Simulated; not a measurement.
**YReF3: a trial structure relaxed**

Aim: relax a trial structure of YReF3 and see where it ends.

Computed with an electronic-structure code (DFT PBE, scalar-relativistic, plane waves, PAW, unless a step's input says otherwise).

1 further run of the same task is left out (it didn't finish).

## 1. The starting structure

The structure is cubic, space group Pm-3m (No. 221). Conventional cell: a = 4.184 Å, b = 4.184 Å, c = 4.184 Å, α = 90.00°, β = 90.00°, γ = 90.00°. Around Y (site symmetry m-3m) lie 6 F at 2.09 Å. Re (site symmetry m-3m) has 12 F at 2.96 Å as nearest neighbours. Around F (site symmetry 4/mmm) lie 2 Y at 2.09 Å and 4 Re at 2.96 Å.

Structure file:

```cif
data_structure
_symmetry_space_group_name_H-M 'Pm-3m'
_symmetry_Int_Tables_number 221
_cell_length_a 4.1839
_cell_length_b 4.1839
_cell_length_c 4.1839
_cell_angle_alpha 90.000
_cell_angle_beta 90.000
_cell_angle_gamma 90.000
_cell_volume 73.24
loop_
_atom_site_label
_atom_site_type_symbol
_atom_site_symmetry_multiplicity
_atom_site_Wyckoff_symbol
_atom_site_fract_x
_atom_site_fract_y
_atom_site_fract_z
_atom_site_occupancy
Y1 Y 1 b 0.50000 0.50000 0.50000 1
Re1 Re 1 a 0.00000 0.00000 0.00000 1
F1 F 3 c 0.50000 0.50000 0.00000 1
```

The cell is invented: species swapped into a database cell of Gd3InN (Pm-3m, No. 221), with F on the Gd sites, Re on the In sites and Y on the N sites. Its size is a rough estimate.

## 2. The guess as it stands, on a coarse mesh

input.yaml reads:

```yaml
crystal:
  lattice:
    - [4.18390955, 0.0, 0.0]
    - [0.0, 4.18390955, 0.0]
    - [0.0, 0.0, 4.18390955]
  atoms:
    - { symbol: "Y", position: [0.5, 0.5, 0.5] }
    - { symbol: Re, position: [0.0, 0.0, 0.0], spin: 1.0 }
    - { symbol: F, position: [0.5, 0.5, 0.0] }
    - { symbol: F, position: [0.0, 0.5, 0.5] }
    - { symbol: F, position: [0.5, 0.0, 0.5] }
basis:
  ecutwfc: 420
kpoints:
  mp_grid: { grid: [4, 4, 4] }
hamiltonian:
  xc: pbe
scf:
  occupations: { method: gaussian, width: 0.1 }
  lower_state_search: "off"
output:
  forces: true
  stress: true
  eigenvalues: true
  populations: true
magnetization:
  spin_polarized: true
```

On the command line:

```console
$ dft run input.yaml --threads 1 --pin off --max-ram 2560MiB --backend cpu --events-out ev --progress --plain --runs-dir out
```

The program printed, cut to the lines that bear on the results:

```text
[...]
SCF converged after 12 iterations
Magnetization: 5.0000 μB (26.0000 up, 21.0000 down)
Absolute magnetization: 5.0051 μB (∫|ρ↑−ρ↓|, with the PAW one-centre terms)
Spin contamination: 0.0119 ħ² per cell (⟨S²⟩ above its minimum at these occupations)
Per-site moments (μB) at R_I (Å): [(0.004606291415384489, 0.8629313446875), (3.8152082930049573, 1.2203692110539146), (0.07315234120766226, 0.8629313446875), (0.0731523412076623, 0.8629313446875), (0.0731523412076622, 0.8629313446875)]
Free energy (F): -17140.264238 eV
[...]
E sigma→0 (E₀):  -17140.258649 eV
Entropy (-TS):   -0.011178 eV (-2.236 meV/atom)
Fermi energy:    12.157704 eV
[...]
--- Forces (eV/Å), atoms counted from 1 ---
  atom   1  Y      0.00000000    -0.00000000     0.00000000
  atom   2  Re    -0.00000000     0.00000000    -0.00000000
  atom   3  F      0.00000000     0.00000000     0.00000000
  atom   4  F      0.00000000     0.00000000    -0.00000000
  atom   5  F      0.00000000    -0.00000000     0.00000000
[...]
--- Stress (GPa, compression-positive) ---
       25.887533       0.000000       0.000000
        0.000000      25.887533       0.000000
        0.000000       0.000000      25.887533
  P = ⅓ Tr σ = 25.8875 GPa (258.875 kbar)
--- Band table (eV; the first three rows and the last of 20) ---
[...]
--- Löwdin populations: 5 sites ---
  site symbol       q [e]    m [muB]
     0      Y      9.9312     0.0391
     1     Re     14.6988     4.7674
     2      F      7.4155     0.0621
     3      F      7.4155     0.0621
     4      F      7.4155     0.0621
  spilling = 0.002624 (of n_electrons = 47.000000)
```

Run time: 2.8 s. Hardware: 1 thread of Intel Xeon 6975P-C (Granite Rapids), shared host; peak memory 0.4 GiB.

By site:

| atom | moment in the atom's sphere (μB) | Löwdin electrons |
| --- | --- | --- |
| Y1 | 0.00 | 9.93 |
| Re2 | 3.82 | 14.70 |
| F3 | 0.07 | 7.42 |
| F4 | 0.07 | 7.42 |
| F5 | 0.07 | 7.42 |

From the probe: pressure 25.9 GPa, largest force 0.00 eV/Å, gap on this mesh none (metal). A cheap, loose relaxation comes first.

## 3. A loose first relaxation

Edit input.yaml of step 2 so:

```diff
@@ -27 +27,6 @@
   spin_polarized: true
+relax:
+  adjacent_minimum: "off"
+  f_tol: 0.04
+  max_steps: 70
+  cell: { stress_tol: 0.4 }
```

On the command line:

```console
$ dft run input.yaml --threads 1 --pin off --max-ram 2560MiB --backend cpu --events-out ev --progress --plain --runs-dir out
```

The program printed:

```text
Warning: RAYON_NUM_THREADS=1 ignored (pool sized by the plan → 1); use --threads N
Engine: dft, x86_64-unknown-linux-gnu
Pseudopotentials: kind: paw
Pseudopotential: Y, paw, valence charge 11, recommended cutoff 420 eV (normal), Y.paw
Pseudopotential: Re, paw, valence charge 15, recommended cutoff 420 eV (normal), Re.paw
Pseudopotential: F, paw, valence charge 7, recommended cutoff 420 eV (normal), F.paw
Functional definition: PBE
  parameter kappa = 0.804
  parameter beta = 0.06672455060314922
  exchange = pbe_x(kappa = kappa, mu = beta*pi^2/3)
  correlation = pbe_c(beta = beta)
Crystal: 5 atoms, lattice volume = 73.240 Å³
Basis set: ecut = 420 eV, 1365 PW (Γ), exchange–correlation on 60×60×60 points (8 copies of the dense FFT grid, shifted against one another)
Bands: 29, of which v1, the nominal top of the filled ones, is band 24 counted from 1 (23 counted from 0)
Symmetry: 48 space group operations
Space group: Pm-3m (ITA 221), of the structure as read, at distance tolerance 4.2e-5 Å
Magnetic group: BNS 221.92 (UNI 1594), of the structure as read, at distance tolerance 4.2e-5 Å
k-points: 10 of 64
Non-local potential: Y, projectors of the file, l = 0: 3, l = 1: 2, l = 2: 2, l = 3: 1
Non-local potential: Re, projectors of the file, l = 0: 3, l = 1: 2, l = 2: 2, l = 3: 1
Non-local potential: F, projectors of the file, l = 0: 2, l = 1: 2, l = 2: 1
PAW form: soft (Blöchl's): semilocal exchange-correlation on the pseudo side does not see the compensation charge
PAW one-centre angular grid: Y, 590 points (default); XC on 64 Gauss nodes
PAW one-centre angular grid: Re, 590 points (default); XC on 64 Gauss nodes
PAW one-centre angular grid: F, 110 points (default); XC on 64 Gauss nodes
Initial density: superposition of atomic densities (chi_scale 0.1, normalization cell, long waves kept (reshape's long-wave potential 0.01 eV rms))
Starting moments: Σ|m| = 1 μB on 1 of 5 sites
Initial wavefunctions: pseudopotential atomic-orbital guess
Functional: x = pbe(κ = 0.804, μ = 0.2195149727645171), c = pbe(β = 0.06672455060314922)
SCF iter   1: F=—  HF=-17149.689407 eV  |F-HF|=—  |Δ(HF+E_count)|=         —  Δρ=1.57e-1 (↑1.33e-1 ↓1.57e-1)  dr2=7.95e1  dr2_m=1.85e-1  M=1.342 μB ∫|m|=1.342 μB  β_m=0.30  ethr=3.10e-3  ⟨swp⟩=4.9  Hψ=2168  notcnv=0
preconditioner: auto → Kerker (q_TF=auto, 2.534 Å⁻¹)  [metal: Δε(μ)=0.020 eV  Ē_g=11.835 eV  σ=0.100 eV  W_gap=0.11  n_scr=18 (ndim 8)  ℏωp=26.4 eV  f_vac=0.000  D(μ)=8.94/eV (n_scr^D=122)]
spin=Collinear: Kerker preconditioning applied to the charge; magnetization (m = ρ↑ − ρ↓) channel mixes plain (no charge-response kernel on spin).
SCF iter   2: F=—  HF=-17139.437671 eV  |F-HF|=—  |Δ(HF+E_count)|=    1.03e1  Δρ=5.93e-2 (↑5.93e-2 ↓2.16e-2)  dr2=4.77e0  dr2_m=7.43e-1  M=2.842 μB ∫|m|=2.842 μB  β_m=1.00  ethr=3.10e-3  ⟨swp⟩=3.3  Hψ=1382  notcnv=0  defer=1
SCF iter   3: F=—  HF=-17139.659143 eV  |F-HF|=—  |Δ(HF+E_count)|=   2.21e-1  Δρ=3.91e-2 (↑3.91e-2 ↓2.34e-2)  dr2=9.93e-1  dr2_m=5.07e-1  M=4.452 μB ∫|m|=4.452 μB  β_m=1.00  ethr=3.10e-3  ⟨swp⟩=2.1  Hψ=918  notcnv=0  defer=2
SCF iter   4: F=—  HF=-17140.123854 eV  |F-HF|=—  |Δ(HF+E_count)|=   4.65e-1  Δρ=1.42e-2 (↑1.42e-2 ↓1.06e-2)  dr2=1.48e-1  dr2_m=6.01e-2  M=5.000 μB ∫|m|=5.001 μB  β_m=1.00  ethr=2.11e-3  ⟨swp⟩=2.5  Hψ=1109  notcnv=0  defer=9
SCF iter   5: F=—  HF=-17140.210715 eV  |F-HF|=—  |Δ(HF+E_count)|=   8.69e-2  Δρ=5.32e-3 (↑5.32e-3 ↓3.62e-3)  dr2=2.97e-2  dr2_m=1.59e-3  M=5.000 μB ∫|m|=5.003 μB  β_m=0.30  ethr=3.14e-4  ⟨swp⟩=2.0  Hψ=1190  notcnv=0  defer=12
Mixer restart at iter 5: flushing history
spin-set hold released at iteration 5 (site moments contracting): the magnetisation degrees of freedom join the quasi-Newton model from the next iteration; the mixer history was flushed
SCF iter   6: F=—  HF=-17140.234322 eV  |F-HF|=—  |Δ(HF+E_count)|=   2.36e-2  Δρ=3.44e-3 (↑3.44e-3 ↓2.39e-3)  dr2=1.34e-2  dr2_m=7.95e-4  M=5.000 μB ∫|m|=5.004 μB  β_m=0.62  ethr=6.31e-5  ⟨swp⟩=1.6  Hψ=723  notcnv=0  defer=12
SCF iter   7: F=—  HF=-17140.263206 eV  |F-HF|=—  |Δ(HF+E_count)|=   2.89e-2  Δρ=9.31e-4 (↑9.31e-4 ↓8.58e-4)  dr2=2.64e-3  dr2_m=4.55e-5  M=5.000 μB ∫|m|=5.005 μB  β_m=0.66  ethr=2.86e-5  ⟨swp⟩=2.1  Hψ=836  notcnv=0  defer=12
SCF iter   8: F=—  HF=-17140.263920 eV  |F-HF|=—  |Δ(HF+E_count)|=   7.13e-4  Δρ=4.22e-4 (↑3.89e-4 ↓4.22e-4)  dr2=7.43e-4  dr2_m=6.82e-6  M=5.000 μB ∫|m|=5.005 μB  β_m=0.83  ethr=5.61e-6  ⟨swp⟩=2.4  Hψ=749  notcnv=0  defer=12
SCF iter   9: F=—  HF=-17140.264069 eV  |F-HF|=—  |Δ(HF+E_count)|=   1.49e-4  Δρ=1.18e-4 (↑1.05e-4 ↓1.18e-4)  dr2=9.30e-5  dr2_m=3.98e-7  M=5.000 μB ∫|m|=5.005 μB  β_m=0.91  ethr=1.58e-6  ⟨swp⟩=2.1  Hψ=820  notcnv=0  defer=12
SCF iter  10: F=—  HF=-17140.264237 eV  |F-HF|=—  |Δ(HF+E_count)|=   1.68e-4  Δρ=4.02e-5 (↑4.02e-5 ↓3.49e-5)  dr2=6.26e-6  dr2_m=4.81e-8  M=5.000 μB ∫|m|=5.005 μB  β_m=0.96  ethr=1.98e-7  ⟨swp⟩=2.2  Hψ=868  notcnv=0  defer=12
SCF iter  11: F=—  HF=-17140.264238 eV  |F-HF|=—  |Δ(HF+E_count)|=   2.92e-7  Δρ=8.22e-6 (↑5.54e-6 ↓8.22e-6)  dr2=1.52e-7  dr2_m=6.25e-9  M=5.000 μB ∫|m|=5.005 μB  β_m=0.98  ethr=1.33e-8  ⟨swp⟩=2.1  Hψ=918  notcnv=0  defer=12
iter 12 did not close the SCF: its close was put off until two iterations running show no level that it waits for move by more than its bar (scf_convergence_deferred on its scf_iter line)
SCF iter  12: F=-17140.264238 eV  HF=-17140.264238 eV  |F-HF|=3.43e-9  |Δ(HF+E_count)|=   1.01e-7  Δρ=1.67e-6 (↑1.54e-6 ↓1.67e-6)  dr2=2.36e-9  dr2_m=1.11e-9  M=5.000 μB ∫|m|=5.005 μB  β_m=0.99  ethr=2.13e-10  ⟨swp⟩=6.3  Hψ=2250  notcnv=0
iter 13 did not close the SCF: its close was put off until two iterations running show no level that it waits for move by more than its bar (scf_convergence_deferred on its scf_iter line)
SCF iter  13: F=-17140.264238 eV  HF=-17140.264238 eV  |F-HF|=1.71e-10  |Δ(HF+E_count)|=   4.08e-9  Δρ=3.41e-7 (↑2.77e-7 ↓3.41e-7)  dr2=1.70e-10  dr2_m=2.49e-11  M=5.000 μB ∫|m|=5.005 μB  β_m=0.99  ethr=5.02e-12  ⟨swp⟩=1.0  Hψ=1690  notcnv=0
SCF iter  14: F=-17140.264238 eV  HF=-17140.264238 eV  |F-HF|=2.18e-11  |Δ(HF+E_count)|=  2.07e-10  Δρ=8.94e-8 (↑7.06e-8 ↓8.94e-8)  dr2=1.58e-11  dr2_m=5.31e-13  M=5.000 μB ∫|m|=5.005 μB  ethr=1.00e-12  ⟨swp⟩=1.0  Hψ=1326  notcnv=0
SCF 1 converged in 14 iterations: F = -17140.264238 eV  dr2 = 1.58e-11
relax step   1: F+E_penalty+E_count = -17140.26423779 eV  Δ(F+E_penalty+E_count) = +0.000e0 eV  max|allowed force component| = 2.803e-29 eV/Å  Δτ_max = 0.0000 Å  P = +25.888 GPa  Ω = 73.240 Å³  (14 SCF iters, dr2 threshold 1.00e-7 eV, accepted)
[... from here on, the SCF cycles and remarks between the steps are left out ...]
relax step   2: F+E_penalty+E_count = -17141.25588428 eV  Δ(F+E_penalty+E_count) = -9.916e-1 eV  max|allowed force component| = 4.965e-30 eV/Å  Δτ_max = 0.0000 Å  P = +5.350 GPa  Ω = 84.482 Å³  energy of the carried Pulay correction = -3.153e-2 eV  (7 SCF iters, dr2 threshold 5.00e-7 eV, accepted)
relax step   3: F+E_penalty+E_count = -17141.31478243 eV  Δ(F+E_penalty+E_count) = -5.890e-2 eV  max|allowed force component| = 1.526e-29 eV/Å  Δτ_max = 0.0000 Å  P = +0.942 GPa  Ω = 87.995 Å³  energy of the carried Pulay correction = -4.049e-2 eV  (7 SCF iters, dr2 threshold 5.00e-7 eV, accepted)
relax step   4: F+E_penalty+E_count = -17141.31496608 eV  Δ(F+E_penalty+E_count) = -1.836e-4 eV  max|allowed force component| = 6.048e-30 eV/Å  Δτ_max = 0.0000 Å  P = -0.075 GPa  Ω = 88.876 Å³  energy of the carried Pulay correction = -4.267e-2 eV  (5 SCF iters, dr2 threshold 5.00e-7 eV, accepted)
relax step   5: F+E_penalty+E_count = -17141.46213424 eV  Δ(F+E_penalty+E_count) = -1.472e-1 eV  max|allowed force component| = 7.271e-30 eV/Å  Δτ_max = 0.0000 Å  P = +2.518 GPa  Ω = 88.876 Å³  stress off target by 2.52e0 GPa  SCF on the basis re-selected at this cell (its energy is not comparable with the rows above)  (7 SCF iters)
relax step   6: F+E_penalty+E_count = -17141.47712369 eV  Δ(F+E_penalty+E_count) = -1.499e-2 eV  max|allowed force component| = 1.190e-29 eV/Å  Δτ_max = 0.0000 Å  P = +0.645 GPa  Ω = 91.097 Å³  energy of the carried Pulay correction = -6.661e-3 eV  (6 SCF iters, dr2 threshold 5.00e-7 eV, accepted)
relax step   7: F+E_penalty+E_count = -17141.47580921 eV  Δ(F+E_penalty+E_count) = +1.314e-3 eV  max|allowed force component| = 2.282e-29 eV/Å  Δτ_max = 0.0000 Å  P = -0.020 GPa  Ω = 91.954 Å³  energy of the carried Pulay correction = -9.632e-3 eV  (5 SCF iters, dr2 threshold 5.00e-7 eV, accepted)
relax step   8: F+E_penalty+E_count = -17141.48674973 eV  Δ(F+E_penalty+E_count) = -1.094e-2 eV  max|allowed force component| = 2.122e-29 eV/Å  Δτ_max = 0.0000 Å  P = +0.028 GPa  Ω = 91.954 Å³  stress off target by 2.81e-2 GPa  SCF on the basis re-selected at this cell (its energy is not comparable with the rows above)  (5 SCF iters)
basis re-selected at this cell: Δ(F+E_penalty+E_count) = -1.094e-2 eV, ΔP = +0.048 GPa vs the last step (what re-selecting the basis moved, of the pressure what is left beyond the Pulay correction that the steps carried, after the strain that the cell walked since its last selection, with what the two solves' SCF thresholds leave and, on support functions, any second-order correction that the steps lacked; it is no measure of the basis error at this ecutwfc). The dense FFT grid was sized anew with the basis: this SCF ran on 32×32×32 points, the steps before it on 30×30×30, so part of this shift can come from that change (see relax.cell in the input reference). This SCF's stress stands 2.81e-2 GPa from its target on what of the cell is left free (relax.cell.stress_tol is 4.00e-1 GPa) and its largest allowed force component is 2.12e-29 eV/Å (relax.f_tol is 4.00e-2 eV/Å): within both
SCF converged after 5 iterations
Magnetization: 5.0000 μB (26.0000 up, 21.0000 down)
Absolute magnetization: 5.0128 μB (∫|ρ↑−ρ↓|, with the PAW one-centre terms)
Spin contamination: 0.0166 ħ² per cell (⟨S²⟩ above its minimum at these occupations)
Per-site moments (μB) at R_I (Å): [(0.0014235133151513843, 0.9309310355483821), (4.18337710672013, 1.316535296106552), (0.04146423010242728, 0.9309310355483821), (0.04146423010242713, 0.9309310355483821), (0.041464230102427245, 0.9309310355483821)]
Free energy (F): -17141.486750 eV
Harris-Foulkes:  -17141.486750 eV  (|F-HF|=2.35e-9)
Internal energy: -17141.477046 eV  (E = F + TS)
E sigma→0 (E₀):  -17141.481898 eV
Entropy (-TS):   -0.009704 eV (-1.941 meV/atom)
Fermi energy:    9.039202 eV
--- Per-component energies (eV) ---
  E_band       = -517.057926
  E_kinetic    = 1453.101195
  E_local      = -3783.641491  (includes V_loc(G=0)·N_el)
  E_nonlocal   = 328.082304
  E_hartree    = 1342.758650
  E_xc         = -810.826540
  E_vxc        = -802.308830  (∫ρ·V_xc dr)
  E_paw        = -12088.281968  (= ΣΔE_a)
  E_vpaw       = -397.816281  (= ΣTr[D̂ρ^β])
  E_aug_tail   = 0.006128  (compensation charges beyond the density's cutoff)
  E_ewald      = -3582.675325
  E_smearing   = -0.009704  (= −TS)
  E_closure    = 0.000000  (closes the sum)
  Σ components = -17141.486750   (vs F -17141.486750, Δ=0.00e0)
--- Forces (eV/Å), atoms counted from 1 ---
  atom   1  Y      0.00000000     0.00000000    -0.00000000
  atom   2  Re    -0.00000000    -0.00000000    -0.00000000
  atom   3  F     -0.00000000    -0.00000000     0.00000000
  atom   4  F      0.00000000    -0.00000000     0.00000000
  atom   5  F     -0.00000000    -0.00000000    -0.00000000
  max |Σ_I F_I| component: 2.94e-29 eV/Å
--- Stress (GPa, compression-positive) ---
        0.028094      -0.000000       0.000000
       -0.000000       0.028094       0.000000
        0.000000       0.000000       0.028094
  P = ⅓ Tr σ = 0.0281 GPa (0.281 kbar)
--- Band table (eV; the first three rows and the last of 20) ---
  k-point 0 ↑: bands = ["-72.3706", "-35.5109", "-34.5260", "-34.5260", "-34.5260", "-16.3017", "-16.2505", "-16.2505", "-15.5308", "-15.5308", "-15.5308", "2.0609", "2.0609", "2.0609", "2.5858", "2.5858", "2.5858", "2.6402", "2.6402", "2.6402", "5.0825", "6.2593", "6.2593", "6.5221", "6.5221", "6.5221", "10.7662", "10.7662", "10.7662"]
[... 3 lines left out ...]
--- Relaxed structure (6 steps of the walk, 6 accepted, 2 SCFs on fresh bases) ---
  F+E_penalty+E_count = -17141.48674973 eV   max|allowed force component| = 2.122e-29 eV/Å   (the final SCF, on the basis selected at the relaxed cell)
  cell:  # Å, volume = 91.9540 Å³
    - [4.513605020840641, 3.687353372691395e-33, -2.4716100952969525e-33]
    - [4.200934691194658e-33, 4.513605020840641, -6.419766481290787e-35]
    - [-2.9851914138002152e-33, -6.419766481290787e-35, 4.513605020840641]
  atoms:
    - { symbol: Y, position: [0.49999999999999994, 0.49999999999999994, 0.49999999999999994] }
    - { symbol: Re, position: [-1.6302938208214502e-35, 1.198745457213016e-37, -1.0548960017213925e-36] }
    - { symbol: F, position: [0.49999999999999994, 0.49999999999999994, -2.157741821736322e-37] }
    - { symbol: F, position: [4.31548364329915e-36, 0.49999999999999994, 0.49999999999999994] }
    - { symbol: F, position: [0.49999999999999994, 4.7949818277448444e-37, 0.49999999999999994] }
--- Löwdin populations: 5 sites ---
  site symbol       q [e]    m [muB]
     0      Y      9.6907    -0.0005
     1     Re     14.7237     4.8900
     2      F      7.4870     0.0365
     3      F      7.4870     0.0365
     4      F      7.4870     0.0365
  spilling = 0.002653 (of n_electrons = 47.000000)
```

Run time: 17 s. Hardware: 1 thread of Intel Xeon 6975P-C (Granite Rapids), shared host; peak memory 0.45 GiB.

The steps of the relaxation:

```csv
step,E - E(step 1) (eV/cell),largest force component (eV/Å),pressure (GPa),volume (Å³)
1,0.0000,0.0000,25.89,73.24
2,-0.9916,0.0000,5.35,84.48
3,-1.0505,0.0000,0.94,88.00
4,-1.0507,0.0000,-0.07,88.88
5,-1.1979,0.0000,2.52,88.88
6,-1.2129,0.0000,0.64,91.10
7,-1.2116,0.0000,-0.02,91.95
8,-1.2225,0.0000,0.03,91.95
```

Step 1 is the start. Steps 5, 8 each repeat the geometry before them on a plane-wave basis chosen anew, so the energy can jump there without any move. The walk judges its steps with a correction for the finite basis (Pulay term) that this column leaves out, so accepted steps can climb here and lower ones be refused.

|  | before | after | change |
| --- | --- | --- | --- |
| a (Å) | 4.184 | 4.514 | +7.9 % |
| b (Å) | 4.184 | 4.514 | +7.9 % |
| c (Å) | 4.184 | 4.514 | +7.9 % |
| volume (Å³/atom) | 14.65 | 18.39 | +25.6 % |
| shortest distance (Å) | 2.092 | 2.257 | +7.9 % |
| space group (0.01 Å) | Pm-3m | Pm-3m | same |

Forces and stress were held to the start's 48 operations: a distortion of lower symmetry was not tested.

By site:

| atom | moment in the atom's sphere (μB) | Löwdin electrons |
| --- | --- | --- |
| Y1 | 0.00 | 9.69 |
| Re2 | 4.18 | 14.72 |
| F3 | 0.04 | 7.49 |
| F4 | 0.04 | 7.49 |
| F5 | 0.04 | 7.49 |

(Continued in part 2 of 2.)
